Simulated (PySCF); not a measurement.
# C8H8F+: runs on many settings

Aim: see how C8H8F+ (`[CH2+]c1cccc(CF)c1`) answers to the choice of functional, basis, grid and SCF options.

Programs: PySCF 2.14.0, with density-fitted response routines of our own. Each step states its level of theory. These are calculated values for one molecule, in the gas phase or a continuum, unless marked as measured. Atoms count from 0, in the outputs and in this text.

## 1. Starting geometry

17 atoms, charge 1, multiplicity 1; geometry from: GFN2-xTB.

Bonds of the start (Å): C0–C1 1.36, C1–C2 1.44, C2–C3 1.37, C3–C4 1.40, C4–C5 1.41, C5–C6 1.50, C6–F7 1.36, C5–C8 1.37, C8–C1 1.44, C0–H9 1.08, C0–H10 1.08, C2–H11 1.08, C3–H12 1.08, C4–H13 1.08, C6–H14 1.10, C6–H15 1.10, C8–H16 1.08.

## 2. J couplings: PBE0/6-31++G**

The job: settings as JSON, then the geometry in Å.

```
{"job": {"kind": "j", "xc": "PBE0", "basis": "6-31++G**"}, "charge": 1, "multiplicity": 1}
C     -2.140022    -1.419333     0.962153
C     -1.255558    -0.525765     0.432573
C     -1.699317     0.757655    -0.044863
C     -0.794379     1.639272    -0.573091
C      0.559208     1.294423    -0.648997
C      1.034869     0.049563    -0.192586
C      2.498813    -0.279328    -0.292484
F      3.188375     0.753179    -0.846959
C      0.140977    -0.848668     0.339860
H     -3.194225    -1.194564     1.040375
H     -1.818458    -2.386007     1.323708
H     -2.748126     1.006012     0.022397
H     -1.113464     2.605136    -0.935101
H      1.269974     1.995517    -1.067837
H      2.661647    -1.159404    -0.927323
H      2.928679    -0.463511     0.700116
H      0.474008    -1.812149     0.698149
```

With the program's defaults for keys left out, this is: PBE0/6-31++G** indirect spin-spin coupling, non-relativistic, gas phase.

Command:

```
OMP_NUM_THREADS=1 python probes_run.py task.json out
```

The driver reads the jobs from task.json and runs them one after another.

What it wrote:

```text
coarse grid: 14736 points
cycle   1  E = -408.7758871994  dE =  1.686e+00  |g| = 4.171e-01  |ddm| = 1.938e+01
cycle   2  E = -408.7376560735  dE =  3.823e-02  |g| = 6.231e-01  |ddm| = 6.262e+00
cycle   3  E = -408.8119856523  dE = -7.433e-02  |g| = 8.868e-02  |ddm| = 2.913e+00
cycle   4  E = -408.8128165551  dE = -8.309e-04  |g| = 6.997e-02  |ddm| = 9.750e-01
cycle   5  E = -408.8142499272  dE = -1.433e-03  |g| = 9.982e-03  |ddm| = 3.539e-01
cycle   6  E = -408.8142729456  dE = -2.302e-05  |g| = 4.786e-03  |ddm| = 8.234e-02
cycle   7  E = -408.8142786691  dE = -5.724e-06  |g| = 8.941e-04  |ddm| = 2.440e-02
final grid: 144248 points
cycle   8  E = -408.7493699040  dE = -4.527e-05  |g| = 7.617e-03  |ddm| = 4.823e-01
cycle   9  E = -408.7493676638  dE =  2.240e-06  |g| = 8.711e-03  |ddm| = 1.258e-01
cycle  10  E = -408.7493845422  dE = -1.688e-05  |g| = 1.908e-03  |ddm| = 8.106e-02
cycle  11  E = -408.7493853832  dE = -8.411e-07  |g| = 3.510e-04  |ddm| = 7.648e-03
cycle  12  E = -408.7493854119  dE = -2.866e-08  |g| = 1.887e-04  |ddm| = 2.055e-03
cycle  13  E = -408.7493854210  dE = -9.120e-09  |g| = 4.265e-05  |ddm| = 1.417e-03
cycle  14  E = -408.7493854214  dE = -3.926e-10  |g| = 2.059e-05  |ddm| = 4.573e-04
converged SCF energy = -408.7493854214

Indirect spin-spin couplings (Hz)
  i      j    bonds     total        FC       PSO       DSO        SD
  0 C    7 F    5     -1.203    -0.245    -0.379    -0.196    -0.383
  0 C    9 H    1    180.972   181.946    -1.432     0.458         -
  0 C   10 H    1    180.521   181.494    -1.435     0.462         -
  0 C   11 H    3      1.714     1.718     0.008    -0.012         -
  0 C   12 H    4      0.796     0.898     0.242    -0.344         -
  0 C   13 H    5     -3.991    -3.927     0.275    -0.340         -
  0 C   14 H    5     -0.623    -0.567     0.083    -0.139         -
  0 C   15 H    5     -0.621    -0.565     0.083    -0.139         -
  0 C   16 H    3      3.056     3.070    -0.029     0.015         -
  1 C    7 F    4      2.233     1.618     0.491    -0.194     0.319
  1 C    9 H    2     -3.361    -1.806    -1.197    -0.358         -
  1 C   10 H    2     -3.383    -1.828    -1.200    -0.354         -
  1 C   11 H    2      2.188     2.977    -0.587    -0.202         -
  1 C   12 H    3      6.001     6.245     0.187    -0.431         -
  1 C   13 H    4      1.087     1.225     0.210    -0.348         -
  1 C   14 H    4     -1.184    -1.120     0.089    -0.153         -
  1 C   15 H    4     -1.181    -1.118     0.089    -0.153         -
  1 C   16 H    2      0.768     1.571    -0.633    -0.170         -
  2 C    7 F    5      1.469     0.970     0.083    -0.192     0.609
  2 C    9 H    3      3.465     3.297     0.101     0.068         -
  2 C   10 H    3      6.489     6.677     0.271    -0.459         -
  2 C   11 H    1    177.391   177.252    -0.703     0.842         -
  2 C   12 H    2     -2.544    -1.114    -1.054    -0.375         -
  2 C   13 H    3      6.064     6.177     0.355    -0.468         -
  2 C   14 H    5      1.323     1.424     0.117    -0.218         -
  2 C   15 H    5      1.319     1.420     0.117    -0.218         -
  2 C   16 H    3      0.673     1.058     0.068    -0.452         -
  3 C    7 F    4      1.577     1.799     0.014    -0.158    -0.077
  3 C    9 H    4      1.425     1.442     0.231    -0.249         -
  3 C   10 H    4      2.364     2.458     0.249    -0.344         -
  3 C   11 H    2     -3.805    -2.366    -1.077    -0.362         -
  3 C   12 H    1    177.534   176.840    -0.150     0.844         -
  3 C   13 H    2     -1.995    -0.923    -0.809    -0.264         -
  3 C   14 H    4     -1.527    -1.412     0.155    -0.270         -
  3 C   15 H    4     -1.521    -1.406     0.155    -0.270         -
  3 C   16 H    4     -0.333    -0.194     0.278    -0.416         -
  4 C    7 F    3     12.564    14.982    -2.933     0.168     0.347
  4 C    9 H    5     -4.292    -4.174     0.141    -0.260         -
  4 C   10 H    5     -4.241    -4.121     0.141    -0.261         -
  4 C   11 H    3      6.238     6.343     0.371    -0.476         -
  4 C   12 H    2     -0.890     0.342    -0.934    -0.298         -
  4 C   13 H    1    178.080   178.168    -1.008     0.920         -
  4 C   14 H    3      3.062     3.208     0.132    -0.279         -
  4 C   15 H    3      3.064     3.211     0.133    -0.279         -
  4 C   16 H    3      4.464     4.555     0.378    -0.468         -
  5 C    7 F    2     18.956    19.918    -1.863     0.082     0.820
  5 C    9 H    4      1.946     2.024     0.224    -0.302         -
  5 C   10 H    4      1.003     0.993     0.207    -0.197         -
  5 C   11 H    4     -0.731    -0.592     0.231    -0.370         -
  5 C   12 H    3      5.381     5.616     0.184    -0.420         -
  5 C   13 H    2     -2.132    -1.072    -0.939    -0.121         -
  5 C   14 H    2     -3.703    -3.642    -0.097     0.036         -
  5 C   15 H    2     -3.706    -3.644    -0.098     0.037         -
  5 C   16 H    2     -4.068    -2.624    -1.234    -0.211         -
  6 C    7 F    1   -164.639  -200.965    20.080     0.843    15.403
  6 C    9 H    5      0.331     0.391     0.147    -0.207         -
  6 C   11 H    5      0.237     0.329     0.191    -0.283         -
  6 C   13 H    3      2.241     2.237    -0.016     0.021         -
  6 C   14 H    1    170.583   169.791    -0.256     1.048         -
  6 C   15 H    1    170.579   169.787    -0.255     1.048         -
  6 C   16 H    3      4.388     4.225    -0.032     0.195         -
  7 F    8 C    3      3.279     3.739     0.104    -0.281    -0.283
  7 F    9 H    6      0.327     0.568     0.433    -0.761     0.087
  7 F   11 H    6     -0.423    -0.065     0.609    -0.919    -0.047
  7 F   13 H    4     -0.861    -0.018    -2.483     1.645    -0.004
  7 F   14 H    2     40.806    36.727     8.318    -1.073    -3.165
  7 F   15 H    2     40.765    36.686     8.317    -1.072    -3.166
  7 F   16 H    4     -0.878    -0.032     0.131    -1.074     0.096
  8 C    9 H    3      8.010     8.204     0.254    -0.447         -
  8 C   10 H    3      4.806     4.639     0.074     0.093         -
  8 C   11 H    3      0.830     1.200     0.082    -0.452         -
  8 C   12 H    4     -1.318    -1.150     0.242    -0.411         -
  8 C   13 H    3      3.769     3.837     0.398    -0.466         -
  8 C   14 H    3      4.191     4.327    -0.180     0.044         -
  8 C   15 H    3      4.188     4.323    -0.181     0.045         -
  8 C   16 H    1    173.956   173.664    -0.646     0.939         -
  9 H   10 H    2     -6.134    -5.112     2.536    -3.557         -
  9 H   11 H    4      1.074     0.568    -0.895     1.402         -
  9 H   12 H    5     -0.365    -0.100     0.620    -0.886         -
  9 H   13 H    6      1.587     1.977     0.757    -1.146         -
  9 H   16 H    4     -0.527     0.065     1.025    -1.617         -
 10 H   13 H    6      1.561     1.959     0.774    -1.172         -
 10 H   14 H    6      0.224     0.265     0.143    -0.184         -
 10 H   15 H    6      0.224     0.264     0.142    -0.183         -
 10 H   16 H    4      0.554     0.008    -0.995     1.541         -
 11 H   12 H    3      8.258     8.503     0.226    -0.471         -
 11 H   13 H    4      0.252     0.866     1.131    -1.745         -
 11 H   14 H    6     -1.037    -0.687     0.714    -1.065         -
 11 H   15 H    6     -1.035    -0.684     0.714    -1.065         -
 11 H   16 H    4      2.049     2.676     1.214    -1.842         -
 12 H   13 H    3      7.578     7.647     0.123    -0.192         -
 12 H   14 H    5      0.245     0.629     0.798    -1.182         -
 12 H   15 H    5      0.247     0.631     0.799    -1.183         -
 12 H   16 H    5     -0.214     0.412     1.183    -1.809         -
 13 H   14 H    4     -1.624    -1.235     0.870    -1.260         -
 13 H   15 H    4     -1.622    -1.231     0.874    -1.266         -
 13 H   16 H    4      1.175     1.828     1.221    -1.875         -
 14 H   15 H    2    -18.856   -18.453     1.686    -2.089         -
 14 H   16 H    4     -1.524    -1.825    -0.497     0.798         -
 15 H   16 H    4     -1.521    -1.823    -0.500     0.802         -
```

Wall time 26 s (1 thread of AMD EPYC 9R14, shared host); peak memory 0.92 GiB.

A normal end doesn't make this result sound: the state lies near a triplet instability (lowest triplet Hessian root 0.039 Eh), which can inflate the couplings, so they are set aside.

## 3. NMR shieldings: PBE0/pcSseg-1

Settings changed since step 2:

```diff
@@ -1,2 +1,2 @@
-{"job": {"kind": "j", "xc": "PBE0", "basis": "6-31++G**"}, "charge": 1, "multiplicity": 1}
+{"job": {"kind": "nmr", "xc": "PBE0", "basis": "pcSseg-1", "pop": false, "grid": 0, "scf": {"max_cycle": 71}}, "charge": 1, "multiplicity": 1}
 C     -2.140022    -1.419333     0.962153
```

Level: GIAO PBE0/pcSseg-1 NMR shielding, non-relativistic, gas phase.

What it wrote:

```text
final grid: 14736 points
cycle   1  E = -408.5762684272  dE =  1.685e+00  |g| = 4.567e-01  |ddm| = 4.014e+00
cycle   2  E = -408.5374200461  dE =  3.885e-02  |g| = 6.702e-01  |ddm| = 1.228e+00
cycle   3  E = -408.6156219121  dE = -7.820e-02  |g| = 9.036e-02  |ddm| = 7.035e-01
cycle   4  E = -408.6163361199  dE = -7.142e-04  |g| = 7.340e-02  |ddm| = 1.470e-01
cycle   5  E = -408.6178950830  dE = -1.559e-03  |g| = 1.028e-02  |ddm| = 7.644e-02
cycle   6  E = -408.6179181648  dE = -2.308e-05  |g| = 5.326e-03  |ddm| = 1.442e-02
cycle   7  E = -408.6179252117  dE = -7.047e-06  |g| = 8.964e-04  |ddm| = 5.202e-03
cycle   8  E = -408.6179254040  dE = -1.923e-07  |g| = 3.355e-04  |ddm| = 1.129e-03
cycle   9  E = -408.6179254337  dE = -2.971e-08  |g| = 6.133e-05  |ddm| = 3.296e-04
cycle  10  E = -408.6179254345  dE = -7.850e-10  |g| = 2.977e-05  |ddm| = 9.756e-05
converged SCF energy = -408.6179254345

GIAO shielding tensors (ppm)
atom      isotropic    diamagn.    paramagn.     s11        s22        s33       span
  0 C      -24.129     249.611    -273.740   -134.744    -87.792    150.148    284.892
  1 C       39.190     262.529    -223.339    -57.390     -9.083    184.043    241.433
  2 C       24.028     251.321    -227.294    -81.746     -8.426    162.255    244.001
  3 C       44.726     254.286    -209.560    -63.464     19.688    177.954    241.418
  4 C       11.948     250.101    -238.152   -101.185    -45.216    182.245    283.430
  5 C       30.488     263.602    -233.114    -61.232     -8.857    161.551    222.783
  6 C      104.344     237.717    -133.373     76.734     82.836    153.462     76.728
  7 F      432.700     469.738     -37.038    401.881    418.242    477.976     76.095
  8 C       30.184     252.461    -222.277    -70.786     -0.004    161.342    232.128
  9 H       22.139      27.392      -5.252     17.203     22.180     27.035      9.832
 10 H       22.186      28.299      -6.113     16.928     22.195     27.434     10.506
 11 H       22.825      30.547      -7.722     20.281     21.798     26.396      6.115
 12 H       22.901      28.570      -5.669     19.961     22.736     26.005      6.044
 13 H       21.855      30.366      -8.512     18.437     18.743     28.385      9.949
 14 H       25.424      26.163      -0.739     20.379     26.206     29.687      9.307
 15 H       25.427      26.170      -0.743     20.378     26.213     29.688      9.310
 16 H       23.238      33.705     -10.467     20.301     21.173     28.241      7.941
```

Run time: 10 s. Hardware: 1 thread of AMD EPYC 9R14, shared host; peak memory 0.82 GiB.

It converged, yet the result is unsound: grid level 0 is too coarse.

## 4. Excited states and response: HF/3-21G

Settings changed since step 3:

```diff
@@ -1,2 +1,2 @@
-{"job": {"kind": "nmr", "xc": "PBE0", "basis": "pcSseg-1", "pop": false, "grid": 0, "scf": {"max_cycle": 71}}, "charge": 1, "multiplicity": 1}
+{"job": {"kind": "uv", "xc": "HF", "basis": "3-21G", "nstates": 25, "ntriplets": 0, "tda": false, "scf": {"aux": "def2-universal-jkfit"}}, "charge": 1, "multiplicity": 1}
 C     -2.140022    -1.419333     0.962153
```

Method: TDDFT HF/3-21G, vertical, gas phase, core orbitals frozen in the response.

What it wrote:

```text
final grid: 144248 points
cycle   1  E = -404.3428068930  dE =  2.686e+00  |g| = 7.122e-01  |ddm| = 4.428e+00
cycle   2  E = -404.4889169562  dE = -1.461e-01  |g| = 3.304e-01  |ddm| = 1.460e+00
cycle   3  E = -404.5088921692  dE = -1.998e-02  |g| = 7.800e-02  |ddm| = 4.248e-01
cycle   4  E = -404.5108408331  dE = -1.949e-03  |g| = 2.163e-02  |ddm| = 1.463e-01
cycle   5  E = -404.5110210103  dE = -1.802e-04  |g| = 6.438e-03  |ddm| = 3.902e-02
cycle   6  E = -404.5110572541  dE = -3.624e-05  |g| = 3.540e-03  |ddm| = 1.523e-02
cycle   7  E = -404.5110684076  dE = -1.115e-05  |g| = 1.321e-03  |ddm| = 9.237e-03
cycle   8  E = -404.5110708788  dE = -2.471e-06  |g| = 4.735e-04  |ddm| = 4.940e-03
cycle   9  E = -404.5110710724  dE = -1.936e-07  |g| = 1.883e-04  |ddm| = 1.333e-03
cycle  10  E = -404.5110711041  dE = -3.173e-08  |g| = 5.921e-05  |ddm| = 5.760e-04
cycle  11  E = -404.5110711074  dE = -3.238e-09  |g| = 2.091e-05  |ddm| = 1.968e-04
cycle  12  E = -404.5110711076  dE = -2.689e-10  |g| = 7.759e-06  |ddm| = 4.707e-05
converged SCF energy = -404.5110711076

Static polarisability (au): isotropic 75.422, principal 25.986 80.707 119.573

Singlet excitations
state   eV       nm        f      main configurations
  1   3.8475    322.2   0.06060   H->L 0.95
  2   5.1118    242.5   0.49033   H-1->L 0.92
  3   6.4042    193.6   0.00003   H-2->L 0.58, H-4->L 0.17, H-6->L 0.13
  4   6.9631    178.1   0.00039   H-4->L 0.56, H-6->L 0.24
  5   7.5659    163.9   0.56552   H->L+1 0.88
  6   7.8617    157.7   0.00018   H-7->L 0.51, H-9->L 0.14, H-2->L 0.08
  7   7.9648    155.7   0.00385   H-5->L 0.45, H-3->L 0.44
  8   8.2913    149.5   0.00614   H-6->L 0.30, H-10->L 0.20, H-8->L 0.09
  9   8.4320    147.0   0.02761   H-1->L+1 0.64, H->L+2 0.32
 10   8.9597    138.4   0.00100   H-8->L 0.42, H-2->L 0.11, H-6->L 0.09
 11   9.1041    136.2   0.50961   H->L+2 0.62, H-1->L+1 0.31
 12   9.3094    133.2   0.02402   H-3->L 0.50, H-5->L 0.38
 13   9.7010    127.8   0.00404   H-2->L+1 0.43, H-12->L 0.17, H-4->L+1 0.16
 14   9.8257    126.2   0.00002   H-13->L 0.40, H-4->L+1 0.17, H-10->L 0.08
 15   9.9154    125.0   0.00261   H-1->L+2 0.76, H-5->L 0.12
 16  10.3053    120.3   0.00546   H-2->L+1 0.15, H-6->L+1 0.14, H-10->L 0.12
 17  10.9437    113.3   0.00126   H-2->L+1 0.16, H-14->L 0.14, H-12->L 0.09
 18  11.1695    111.0   0.00030   H->L+3 0.62, H->L+5 0.15
 19  11.3477    109.3   0.00183   H-4->L+1 0.16, H-8->L 0.12, H-6->L+1 0.09
 20  11.5049    107.8   0.00002   H-2->L+2 0.22, H-4->L+1 0.21, H-7->L 0.11
 21  11.5810    107.1   0.00384   H-3->L+1 0.47, H-5->L+1 0.32, H->L+8 0.14
 22  11.7457    105.6   0.01206   H->L+4 0.43, H->L+6 0.10
 23  11.8187    104.9   0.01217   H->L+6 0.20, H->L+7 0.12, H-3->L+6 0.10
 24  12.0700    102.7   0.00019   H-9->L 0.19, H-2->L+2 0.15, H-7->L+1 0.10
 25  12.4144     99.9   0.00003   H-1->L+3 0.62
```

It took 3.4 s on 1 thread of AMD EPYC 9R14, shared host; peak memory 0.56 GiB.

The orbitals next to the gap, with their largest atomic shares:

| orbital | eV | atoms |
| --- | --- | --- |
| HOMO−3 | -18.11 | F7 39 %, C6 19 %, H14 11 % |
| HOMO−2 | -17.93 | F7 26 %, C5 19 %, C6 17 % |
| HOMO−1 | -15.53 | C4 25 %, C3 23 %, C1 23 % |
| HOMO | -14.55 | C5 26 %, C8 24 %, C2 22 % |
| LUMO | -5.36 | C0 43 %, C4 23 %, C8 17 % |
| LUMO+1 | -1.09 | C2 24 %, C8 24 %, C5 24 % |
| LUMO+2 | -0.05 | C1 30 %, C4 25 %, C0 24 % |

With each of the 25 states as a Gaussian band of 0.4 eV half-width at 1/e, the curve within the window shown has maxima at 322 nm (ε 2,500), 243 nm (ε 20,000), 164 nm (ε 23,000), 136 nm (ε 22,000), 106 nm (ε 1,100) L/(mol cm). Beyond the last state computed it falls off for lack of states. The curve at chosen wavelengths:

| nm | ε (L/mol/cm) |
| --- | --- |
| 100 | 102 |
| 111 | 263 |
| 122 | 341 |
| 134 | 19027 |
| 145 | 4342 |
| 156 | 9751 |
| 167 | 20233 |
| 179 | 1795 |
| 190 | 32 |
| 201 | 20 |
| 212 | 669 |
| 224 | 6482 |
| 235 | 16777 |
| 246 | 19224 |
| 257 | 11849 |
| 269 | 4157 |
| 280 | 1367 |
| 291 | 1059 |
| 302 | 1654 |
| 314 | 2306 |
| 325 | 2438 |
| 336 | 2101 |
| 347 | 1532 |
| 359 | 930 |
| 370 | 525 |
| 381 | 272 |

Further results of this job:

```
           property  computed
polarisability (Å³)     11.18
 HOMO–LUMO gap (eV)      9.19
      −ε(HOMO) (eV)     14.55
```

## 5. Shielding tensors: PW91/pcSseg-1 in chloroform

Settings changed since step 4:

```diff
@@ -1,2 +1,2 @@
-{"job": {"kind": "uv", "xc": "HF", "basis": "3-21G", "nstates": 25, "ntriplets": 0, "tda": false, "scf": {"aux": "def2-universal-jkfit"}}, "charge": 1, "multiplicity": 1}
+{"job": {"kind": "nmr", "xc": "PW91", "basis": "pcSseg-1", "solvent": "chloroform", "pop": false, "scf": {"conv": 1e-07}}, "charge": 1, "multiplicity": 1}
 C     -2.140022    -1.419333     0.962153
```

With the program's defaults for keys left out, this is: GIAO PW91/pcSseg-1 NMR shielding, non-relativistic, IEF-PCM chloroform.

What it wrote:

```text
final grid: 144248 points
cycle   1  E = -409.0201720606  dE =  1.271e+00  |g| = 5.043e-01  |ddm| = 4.134e+00
cycle   2  E = -408.9266534434  dE =  9.352e-02  |g| = 8.738e-01  |ddm| = 1.416e+00
cycle   3  E = -409.0577096261  dE = -1.311e-01  |g| = 1.806e-01  |ddm| = 1.001e+00
cycle   4  E = -409.0643737771  dE = -6.664e-03  |g| = 1.014e-01  |ddm| = 2.279e-01
cycle   5  E = -409.0674064307  dE = -3.033e-03  |g| = 2.298e-02  |ddm| = 1.041e-01
cycle   6  E = -409.0675360352  dE = -1.296e-04  |g| = 7.870e-03  |ddm| = 3.053e-02
cycle   7  E = -409.0675473643  dE = -1.133e-05  |g| = 4.091e-03  |ddm| = 9.477e-03
cycle   8  E = -409.0675517870  dE = -4.423e-06  |g| = 9.599e-04  |ddm| = 4.622e-03
cycle   9  E = -409.0675519936  dE = -2.066e-07  |g| = 3.769e-04  |ddm| = 1.132e-03
cycle  10  E = -409.0675520308  dE = -3.710e-08  |g| = 1.505e-04  |ddm| = 4.609e-04
converged SCF energy = -409.0675520308

GIAO shielding tensors (ppm)
atom      isotropic    diamagn.    paramagn.     s11        s22        s33       span
  0 C      -30.416     248.156    -278.571   -132.690   -103.430    144.873    277.563
  1 C       32.991     260.761    -227.770    -59.242    -19.845    178.060    237.302
  2 C       20.971     249.396    -228.425    -78.924    -13.401    155.237    234.161
  3 C       39.840     252.551    -212.710    -65.958     14.814    170.665    236.623
  4 C       13.741     248.631    -234.890    -94.228    -40.803    176.254    270.482
  5 C       25.687     262.806    -237.119    -62.661    -13.168    152.889    215.549
  6 C       93.610     239.737    -146.127     64.296     70.479    146.054     81.757
  7 F      422.546     470.831     -48.285    388.641    413.674    465.323     76.682
  8 C       26.272     250.627    -224.355    -68.290     -8.279    155.385    223.676
  9 H       22.102      27.260      -5.158     17.051     22.403     26.852      9.801
 10 H       22.138      28.396      -6.259     16.784     22.394     27.235     10.451
 11 H       22.911      30.782      -7.871     20.578     21.784     26.371      5.793
 12 H       23.002      28.848      -5.846     20.383     22.506     26.117      5.734
 13 H       22.260      30.987      -8.727     18.788     19.384     28.608      9.820
 14 H       25.214      26.586      -1.372     20.341     25.845     29.456      9.115
 15 H       25.214      26.590      -1.375     20.336     25.846     29.460      9.123
 16 H       23.248      33.894     -10.646     20.489     21.164     28.090      7.601
```

It took 17 s on 1 thread of AMD EPYC 9R14, shared host; peak memory 0.94 GiB.

Shifts follow as δ = σ(reference) − σ, with reference shieldings (ppm) from runs at the same level and on the same kind of geometry: ¹H TMS 31.64, ¹³C TMS 182.1. The references are single molecules in the same continuum. Atoms listed in one row are averaged.

| atoms | environment | σ (ppm) | δ (ppm) |
| --- | --- | --- | --- |
| C0 | carbocation centre | -30.4 | 212.5 |
| C4 | aromatic CH | 13.7 | 168.4 |
| C2 | aromatic CH | 21.0 | 161.2 |
| C5 | substituted aromatic carbon | 25.7 | 156.4 |
| C8 | aromatic CH | 26.3 | 155.9 |
| C1 | substituted aromatic carbon | 33.0 | 149.1 |
| C3 | aromatic CH | 39.8 | 142.3 |
| C6 | sp3 CH2 bonded to F, on an aromatic ring | 93.6 | 88.5 |
| H9, H10 | hydrogen on a carbocation centre | 22.12 | 9.52 |
| H13 | hydrogen on an aromatic CH | 22.26 | 9.38 |
| H11 | hydrogen on an aromatic CH | 22.91 | 8.72 |
| H12 | hydrogen on an aromatic CH | 23.00 | 8.63 |
| H16 | hydrogen on an aromatic CH | 23.25 | 8.39 |
| H14, H15 | hydrogen on an sp3 CH2 bonded to F, on an aromatic ring | 25.21 | 6.42 |
| F7 | fluorine on an sp3 carbon | 422.5 | – |

Ring of atoms C1, C2, C3, C4, C5, C8: NICS(0) -1.0, NICS(1) -6.5, NICS(1)zz -13.5 ppm (means of both faces).

(Continued in part 2 of 2.)
